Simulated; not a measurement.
# GdOs3 (AuCu3 type): the equilibrium volume

At what volume is GdOs3 (AuCu3 type) free of pressure? The start comes from a prototype table, not from a measured structure.

Method: DFT PBE, scalar-relativistic, plane waves, PAW.

2 further runs of the same task are left out: 2 that didn't finish. Runs told in other sessions of the task aren't counted.

## (1) The system as given

The structure is cubic, space group Pm-3m (No. 221). Conventional cell: a = 4.151 Å, b = 4.151 Å, c = 4.151 Å, α = 90.00°, β = 90.00°, γ = 90.00°. Around Gd (site symmetry m-3m) lie 12 Os at 2.94 Å. Os (site symmetry 4/mmm) is surrounded by 4 Gd at 2.94 Å and 8 Os at 2.94 Å.

Coordinates:

```cif
data_structure
_symmetry_space_group_name_H-M 'P 1'
_symmetry_Int_Tables_number 1
_cell_length_a 4.1513
_cell_length_b 4.1513
_cell_length_c 4.1513
_cell_angle_alpha 90.000
_cell_angle_beta 90.000
_cell_angle_gamma 90.000
_cell_volume 71.54
loop_
_atom_site_label
_atom_site_type_symbol
_atom_site_fract_x
_atom_site_fract_y
_atom_site_fract_z
_atom_site_occupancy
Gd1 Gd 0.00000 0.00000 0.00000 1
Os1 Os 0.00000 0.50000 0.50000 1
Os2 Os 0.50000 0.50000 0.00000 1
Os3 Os 0.50000 0.00000 0.50000 1
```

Starting moments: Gd 7.00 μB.

## (2) The first run

input.yaml reads:

```yaml
crystal:
  lattice:
    - [4.1512890949, 0.0, 0.0]
    - [0.0, 4.1512890949, 0.0]
    - [0.0, 0.0, 4.1512890949]
  atoms:
    - { symbol: Gd, position: [0.0, 0.0, 0.0], spin: 7.0 }
    - { symbol: Os, position: [0.0, 0.5, 0.5] }
    - { symbol: Os, position: [0.5, 0.5, 0.0] }
    - { symbol: Os, position: [0.5, 0.0, 0.5] }
basis:
  ecutwfc: 420
  ecutrho_ratio: 4
kpoints:
  mp_grid: { grid: [8, 8, 8] }
hamiltonian:
  xc: pbe
scf:
  occupations: { method: gaussian, width: 0.05 }
output:
  forces: true
  stress: true
  eigenvalues: true
  populations: true
magnetization:
  spin_polarized: true
```

Started as:

```console
> dft run input.yaml --threads 2 --pin off --max-ram 2662MiB --backend cpu --events-out ev --progress --plain --runs-dir out
```

What it wrote, shortened:

```text
Warning: RAYON_NUM_THREADS=2 ignored (pool sized by the plan → 2); use --threads N
Gd: projections on atomic orbitals take those of the free atom [Kr 4d10] 4f7 5s2 5p6 5d1 6s2, of charge +0.00 (hamiltonian.pseudopotentials.projection_atoms); the dataset's partial waves leave at most 2.5e-4 of an orbital's norm unspanned inside its sphere
[...]
Pseudopotentials: kind: paw
Pseudopotential: Gd, paw, valence charge 18, recommended cutoff 420 eV (normal), Gd.paw
Pseudopotential: Os, paw, valence charge 16, recommended cutoff 420 eV (normal), Os.paw
Functional definition: PBE
[...]
Crystal: 4 atoms, lattice volume = 71.540 Å³
Basis set: ecut = 420 eV, 1365 PW (Γ), exchange–correlation on 60×60×60 points (8 copies of the dense FFT grid, shifted against one another)
Bands: 44, of which v1, the nominal top of the filled ones, is band 33 counted from 1 (32 counted from 0)
Symmetry: 48 space group operations
Space group: Pm-3m (ITA 221), of the structure as read, at distance tolerance 4.2e-5 Å
Magnetic group: BNS 221.92 (UNI 1594), of the structure as read, at distance tolerance 4.2e-5 Å
k-points: 35 of 512
[...]
Starting moments: Σ|m| = 7 μB on 1 of 4 sites
[...]
SCF iter   1: F=—  HF=-43487.189943 eV  |F-HF|=—  |Δ(HF+E_count)|=         —  Δρ=6.04e-2 (↑6.04e-2 ↓5.37e-2)  dr2=1.86e1  dr2_m=5.79e-2  M=6.528 μB ∫|m|=7.183 μB  β_m=0.30  ethr=3.10e-3  ⟨swp⟩=5.5  Hψ=9807  notcnv=0
[...]
spin=Collinear: Kerker preconditioning applied to the charge; magnetization (m = ρ↑ − ρ↓) channel mixes plain (no charge-response kernel on spin).
[...]
SCF iter  13: F=-43483.788213 eV  HF=-43483.788213 eV  |F-HF|=6.11e-10  |Δ(HF+E_count)|=   1.16e-9  Δρ=8.00e-7 (↑6.27e-7 ↓8.00e-7)  dr2=1.14e-9  dr2_m=8.49e-11  M=5.833 μB ∫|m|=8.029 μB  ethr=1.42e-11  ⟨swp⟩=8.6  Hψ=11649  notcnv=0
[...]
SCF converged after 13 iterations
Magnetization: 5.8333 μB (35.9167 up, 30.0833 down)
Absolute magnetization: 8.0290 μB (∫|ρ↑−ρ↓|, with the PAW one-centre terms)
Spin contamination: 1.0245 ħ² per cell (⟨S²⟩ above its minimum at these occupations)
Per-site moments (μB) at R_I (Å): [(6.849864024184641, 1.2108544262386916), (-0.35293081147966215, 1.2108544262386916), (-0.3529308114796609, 1.2108544262386916), (-0.3529308114796625, 1.2108544262386916)]
Free energy (F): -43483.788213 eV
[...]
E sigma→0 (E₀):  -43483.784668 eV
Entropy (-TS):   -0.007089 eV (-1.772 meV/atom)
Fermi energy:    19.886090 eV
[...]
--- Forces (eV/Å), atoms counted from 1 ---
  atom   1  Gd    -0.00000000     0.00000000     0.00000000
  atom   2  Os     0.00000000    -0.00000000    -0.00000000
  atom   3  Os     0.00000000    -0.00000000     0.00000000
  atom   4  Os     0.00000000    -0.00000000    -0.00000000
[...]
--- Stress (GPa, compression-positive) ---
      -11.635318      -0.000000       0.000000
        0.000000     -11.635318       0.000000
        0.000000       0.000000     -11.635318
  P = ⅓ Tr σ = -11.6353 GPa (-116.353 kbar)
--- Band table (eV; the first three rows and the last of 70) ---
[...]
--- Löwdin populations: 4 sites ---
  site symbol       q [e]    m [muB]
     0     Gd     18.3829     6.9930
     1     Os     15.7380    -0.3883
     2     Os     15.7380    -0.3883
     3     Os     15.7380    -0.3883
  spilling = 0.006107 (of n_electrons = 66.000000)
```

Wall time 12 s (2 threads of Arm Neoverse V1, shared host); peak memory 0.53 GiB.

Read off: volume 17.885 Å³/atom, pressure -11.64 GPa, a metal on this mesh, spin moments in the atoms' spheres Gd 6.85; Os -0.35 μB.

## (3) Volume 16.498 Å³/atom

Changes to input.yaml since step 2:

```diff
@@ -2,7 +2,7 @@
   lattice:
-    - [4.1512890949, 0.0, 0.0]
-    - [0.0, 4.1512890949, 0.0]
-    - [0.0, 0.0, 4.1512890949]
+    - [4.0410507871, 0.0, 0.0]
+    - [0.0, 4.0410507871, 0.0]
+    - [0.0, 0.0, 4.0410507871]
   atoms:
-    - { symbol: Gd, position: [0.0, 0.0, 0.0], spin: 7.0 }
+    - { symbol: Gd, position: [0.0, 0.0, 0.0], spin: 7.53 }
     - { symbol: Os, position: [0.0, 0.5, 0.5] }
```

Started as:

```console
> dft run input.yaml --threads 2 --pin off --max-ram 2662MiB --backend cpu --events-out ev --progress --plain --runs-dir out
```

What it wrote:

```text
Warning: RAYON_NUM_THREADS=2 ignored (pool sized by the plan → 2); use --threads N
Gd: projections on atomic orbitals take those of the free atom [Kr 4d10] 4f7 5s2 5p6 5d1 6s2, of charge +0.00 (hamiltonian.pseudopotentials.projection_atoms); the dataset's partial waves leave at most 2.5e-4 of an orbital's norm unspanned inside its sphere
Engine: dft, aarch64-unknown-linux-gnu
Pseudopotentials: kind: paw
Pseudopotential: Gd, paw, valence charge 18, recommended cutoff 420 eV (normal), Gd.paw
Pseudopotential: Os, paw, valence charge 16, recommended cutoff 420 eV (normal), Os.paw
Functional definition: PBE
  parameter kappa = 0.804
  parameter beta = 0.06672455060314922
  exchange = pbe_x(kappa = kappa, mu = beta*pi^2/3)
  correlation = pbe_c(beta = beta)
Crystal: 4 atoms, lattice volume = 65.991 Å³
Basis set: ecut = 420 eV, 1309 PW (Γ), exchange–correlation on 60×60×60 points (8 copies of the dense FFT grid, shifted against one another)
Bands: 45, of which v1, the nominal top of the filled ones, is band 33 counted from 1 (32 counted from 0)
Symmetry: 48 space group operations
Space group: Pm-3m (ITA 221), of the structure as read, at distance tolerance 4.0e-5 Å
Magnetic group: BNS 221.92 (UNI 1594), of the structure as read, at distance tolerance 4.0e-5 Å
k-points: 35 of 512
Non-local potential: Gd, projectors of the file, l = 0: 3, l = 1: 2, l = 2: 2, l = 3: 3
Non-local potential: Os, projectors of the file, l = 0: 3, l = 1: 2, l = 2: 2, l = 3: 1
PAW form: soft (Blöchl's): semilocal exchange-correlation on the pseudo side does not see the compensation charge
PAW one-centre angular grid: Gd, 590 points (default); XC on 64 Gauss nodes
PAW one-centre angular grid: Os, 590 points (default); XC on 64 Gauss nodes
Initial density: superposition of atomic densities (chi_scale 0.1, normalization cell, long waves kept (reshape's long-wave potential 0.00 eV rms))
Starting moments: Σ|m| = 7.53 μB on 1 of 4 sites
Initial wavefunctions: pseudopotential atomic-orbital guess
Functional: x = pbe(κ = 0.804, μ = 0.2195149727645171), c = pbe(β = 0.06672455060314922)
SCF iter   1: F=—  HF=-43487.293204 eV  |F-HF|=—  |Δ(HF+E_count)|=         —  Δρ=6.07e-2 (↑6.07e-2 ↓5.60e-2)  dr2=1.72e1  dr2_m=5.84e-2  M=6.585 μB ∫|m|=7.219 μB  β_m=0.30  ethr=3.10e-3  ⟨swp⟩=5.9  Hψ=10232  notcnv=0  defer=17
Mixer restart at iter 1: flushing history
preconditioner: auto → Kerker (q_TF=auto, 2.728 Å⁻¹)  [metal: Δε(μ)=0.014 eV  Ē_g=8.448 eV  σ=0.050 eV  W_gap=0.15  n_scr=26 (ndim 8)  ℏωp=28.9 eV  f_vac=0.000  D(μ)=4.11/eV (n_scr^D=32)]
spin=Collinear: Kerker preconditioning applied to the charge; magnetization (m = ρ↑ − ρ↓) channel mixes plain (no charge-response kernel on spin).
SCF iter   2: F=—  HF=-43484.922609 eV  |F-HF|=—  |Δ(HF+E_count)|=    2.37e0  Δρ=3.46e-2 (↑3.46e-2 ↓3.37e-2)  dr2=5.54e0  dr2_m=3.67e-2  M=6.536 μB ∫|m|=7.199 μB  β_m=0.48  ethr=3.10e-3  ⟨swp⟩=2.9  Hψ=5552  notcnv=0  defer=243
SCF iter   3: F=—  HF=-43483.819038 eV  |F-HF|=—  |Δ(HF+E_count)|=    1.10e0  Δρ=1.14e-2 (↑8.94e-3 ↓1.14e-2)  dr2=2.39e-1  dr2_m=3.12e-2  M=6.375 μB ∫|m|=7.310 μB  β_m=0.50  ethr=3.10e-3  ⟨swp⟩=2.4  Hψ=5202  notcnv=0  defer=244
SCF iter   4: F=—  HF=-43483.829963 eV  |F-HF|=—  |Δ(HF+E_count)|=   1.09e-2  Δρ=9.54e-3 (↑3.72e-3 ↓9.54e-3)  dr2=6.32e-2  dr2_m=1.38e-2  M=6.236 μB ∫|m|=7.439 μB  β_m=0.75  ethr=3.63e-4  ⟨swp⟩=2.5  Hψ=4384  notcnv=0  defer=228
SCF iter   5: F=—  HF=-43483.934233 eV  |F-HF|=—  |Δ(HF+E_count)|=   1.04e-1  Δρ=3.59e-3 (↑1.65e-3 ↓3.59e-3)  dr2=2.00e-2  dr2_m=1.54e-3  M=6.042 μB ∫|m|=7.675 μB  β_m=0.87  ethr=9.58e-5  ⟨swp⟩=2.5  Hψ=5787  notcnv=0  defer=224
SCF iter   6: F=—  HF=-43483.941619 eV  |F-HF|=—  |Δ(HF+E_count)|=         —  Δρ=1.13e-3 (↑7.69e-4 ↓1.13e-3)  dr2=2.99e-3  dr2_m=2.58e-4  M=5.971 μB ∫|m|=7.771 μB  β_m=0.87  ethr=3.03e-5  ⟨swp⟩=2.0  Hψ=5226  notcnv=0  defer=224
Mixer restart at iter 6: flushing history
SCF iter   7: F=—  HF=-43483.941008 eV  |F-HF|=—  |Δ(HF+E_count)|=   6.12e-4  Δρ=6.49e-4 (↑6.49e-4 ↓3.38e-4)  dr2=2.81e-4  dr2_m=6.65e-5  M=5.964 μB ∫|m|=7.785 μB  β_m=0.94  ethr=4.53e-6  ⟨swp⟩=2.0  Hψ=5155  notcnv=0  defer=224
SCF iter   8: F=—  HF=-43483.941396 eV  |F-HF|=—  |Δ(HF+E_count)|=   3.89e-4  Δρ=3.79e-4 (↑3.79e-4 ↓1.70e-4)  dr2=7.95e-5  dr2_m=3.76e-5  M=5.956 μB ∫|m|=7.789 μB  β_m=0.94  ethr=4.26e-7  ⟨swp⟩=2.0  Hψ=5024  notcnv=0  defer=224
SCF iter   9: F=—  HF=-43483.941256 eV  |F-HF|=—  |Δ(HF+E_count)|=   1.40e-4  Δρ=1.72e-4 (↑1.36e-4 ↓1.72e-4)  dr2=5.91e-5  dr2_m=1.11e-6  M=5.956 μB ∫|m|=7.791 μB  β_m=0.97  ethr=1.20e-7  ⟨swp⟩=2.0  Hψ=4971  notcnv=0  defer=224
SCF iter  10: F=—  HF=-43483.941281 eV  |F-HF|=—  |Δ(HF+E_count)|=   2.47e-5  Δρ=3.63e-5 (↑2.96e-5 ↓3.63e-5)  dr2=9.86e-7  dr2_m=4.60e-7  M=5.955 μB ∫|m|=7.791 μB  β_m=0.98  ethr=8.96e-8  ⟨swp⟩=2.0  Hψ=4577  notcnv=0  defer=224
SCF iter  11: F=—  HF=-43483.941280 eV  |F-HF|=—  |Δ(HF+E_count)|=   7.93e-7  Δρ=1.13e-5 (↑6.81e-6 ↓1.13e-5)  dr2=8.01e-8  dr2_m=3.54e-8  M=5.955 μB ∫|m|=7.791 μB  β_m=0.99  ethr=1.49e-9  ⟨swp⟩=2.1  Hψ=4710  notcnv=0  defer=224
SCF iter  12: F=-43483.941280 eV  HF=-43483.941280 eV  |F-HF|=2.97e-8  |Δ(HF+E_count)|=   3.67e-9  Δρ=3.22e-6 (↑2.34e-6 ↓3.22e-6)  dr2=3.02e-8  dr2_m=4.29e-10  M=5.954 μB ∫|m|=7.791 μB  ethr=1.21e-10  ⟨swp⟩=9.1  Hψ=13360  notcnv=0
SCF 1 converged in 12 iterations: F = -43483.941280 eV  dr2 = 3.02e-8
SCF converged after 12 iterations
Magnetization: 5.9545 μB (35.9772 up, 30.0228 down)
Absolute magnetization: 7.7913 μB (∫|ρ↑−ρ↓|, with the PAW one-centre terms)
Spin contamination: 0.8602 ħ² per cell (⟨S²⟩ above its minimum at these occupations)
Per-site moments (μB) at R_I (Å): [(6.790421294895749, 1.1786999460545287), (-0.2949983996911938, 1.1786999460545287), (-0.29499839969119424, 1.1786999460545287), (-0.29499839969119357, 1.1786999460545287)]
Free energy (F): -43483.941280 eV
Harris-Foulkes:  -43483.941280 eV  (|F-HF|=2.97e-8)
Internal energy: -43483.934009 eV  (E = F + TS)
E sigma→0 (E₀):  -43483.937645 eV
Entropy (-TS):   -0.007271 eV (-1.818 meV/atom)
Fermi energy:    21.890499 eV
--- Per-component energies (eV) ---
  E_band       = -168.766539
  E_kinetic    = 2103.929493
  E_local      = -4167.275519  (includes V_loc(G=0)·N_el)
  E_nonlocal   = 279.056743
  E_hartree    = 1728.009336
  E_xc         = -1037.071651
  E_vxc        = -1109.874937  (∫ρ·V_xc dr)
  E_paw        = -33482.799273  (= ΣΔE_a)
  E_vpaw       = -730.620038  (= ΣTr[D̂ρ^β])
  E_aug_tail   = -0.000149  (compensation charges beyond the density's cutoff)
  E_ewald      = -8907.782990
  E_smearing   = -0.007271  (= −TS)
  E_closure    = 0.000000  (closes the sum)
  Σ components = -43483.941280   (vs F -43483.941280, Δ=0.00e0)
--- Forces (eV/Å), atoms counted from 1 ---
  atom   1  Gd    -0.00000000    -0.00000000    -0.00000000
  atom   2  Os     0.00000000     0.00000000    -0.00000000
  atom   3  Os     0.00000000    -0.00000000     0.00000000
  atom   4  Os     0.00000000    -0.00000000    -0.00000000
  max |Σ_I F_I| component: 1.65e-28 eV/Å
--- Stress (GPa, compression-positive) ---
        4.014980      -0.000000       0.000000
       -0.000000       4.014980       0.000000
        0.000000      -0.000000       4.014980
  P = ⅓ Tr σ = 4.0150 GPa (40.150 kbar)
--- Band table (eV; the first three rows and the last of 70) ---
  k-point 0 ↑: bands = ["-63.6006", "-63.5529", "-63.5529", "-23.2491", "-23.2491", "-23.2491", "-22.9048", "-22.9048", "-22.9048", "-22.8134", "-22.8134", "-22.8134", "-21.1459", "1.2478", "1.2478", "1.2478", "13.6208", "16.4592", "16.4592", "16.7815", "17.1584", "17.1584", "17.1584", "19.2433", "19.2513", "19.2513", "19.2513", "19.2703", "19.2703", "19.2703", "20.7224", "20.7224", "20.7224", "22.9389", "22.9389", "24.2995", "24.8290", "24.8290", "24.8290", "25.6681", "25.6681", "25.6681", "27.9103", "27.9103", "30.4372"]
  k-point 1 ↑: bands = ["-63.5990", "-63.5545", "-63.5529", "-23.2407", "-23.2407", "-23.2369", "-22.9076", "-22.9076", "-22.9057", "-22.8348", "-22.8193", "-22.8193", "-21.1361", "1.2010", "1.2396", "1.2396", "13.8547", "16.6077", "16.6378", "16.9333", "17.2337", "17.3171", "17.3171", "19.2449", "19.2499", "19.2499", "19.2517", "19.2553", "19.2553", "19.2590", "20.5785", "20.8652", "20.8652", "22.7376", "22.9754", "23.7205", "23.7205", "24.0578", "24.6140", "24.8299", "26.3746", "26.3746", "27.7645", "28.1539", "30.1497"]
  k-point 2 ↑: bands = ["-63.5945", "-63.5589", "-63.5529", "-23.2187", "-23.2187", "-23.2011", "-22.9171", "-22.9171", "-22.9078", "-22.8924", "-22.8324", "-22.8324", "-21.1130", "1.0907", "1.2201", "1.2201", "14.5104", "16.9382", "17.1412", "17.3657", "17.4420", "17.7780", "17.7780", "19.2142", "19.2142", "19.2222", "19.2516", "19.2537", "19.2628", "19.2628", "20.2068", "21.2297", "21.2297", "22.1925", "22.3075", "22.3075", "22.8676", "23.0061", "23.4257", "24.8319", "26.2240", "26.2240", "27.3802", "27.8425", "30.2276"]
  k-point 34 ↓: bands = ["-63.7193", "-63.7193", "-63.7193", "-23.6221", "-23.3307", "-23.3307", "-23.3307", "-23.0910", "-23.0910", "-22.9629", "-22.9629", "-22.9629", "-18.1624", "3.2094", "3.2094", "3.2094", "16.0606", "16.0606", "16.0606", "17.6196", "19.6201", "19.6201", "19.6201", "20.3977", "20.3977", "20.3977", "21.2178", "21.2178", "21.6443", "23.9590", "23.9590", "23.9590", "24.1298", "24.1298", "24.1298", "24.3008", "24.3008", "24.3008", "24.5763", "24.9284", "24.9284", "24.9284", "26.8590", "26.8590", "26.8590"]
--- Löwdin populations: 4 sites ---
  site symbol       q [e]    m [muB]
     0     Gd     18.5088     6.9339
     1     Os     15.7031    -0.3272
     2     Os     15.7031    -0.3272
     3     Os     15.7031    -0.3272
  spilling = 0.005786 (of n_electrons = 66.000000)
```

It took 12 s on 2 threads of Arm Neoverse V1, shared host; peak memory 0.52 GiB.

Read off: volume 16.498 Å³/atom, pressure 4.01 GPa, a metal on this mesh, spin moments in the atoms' spheres Gd 6.79; Os -0.29 μB.

(Continued in part 2 of 2.)
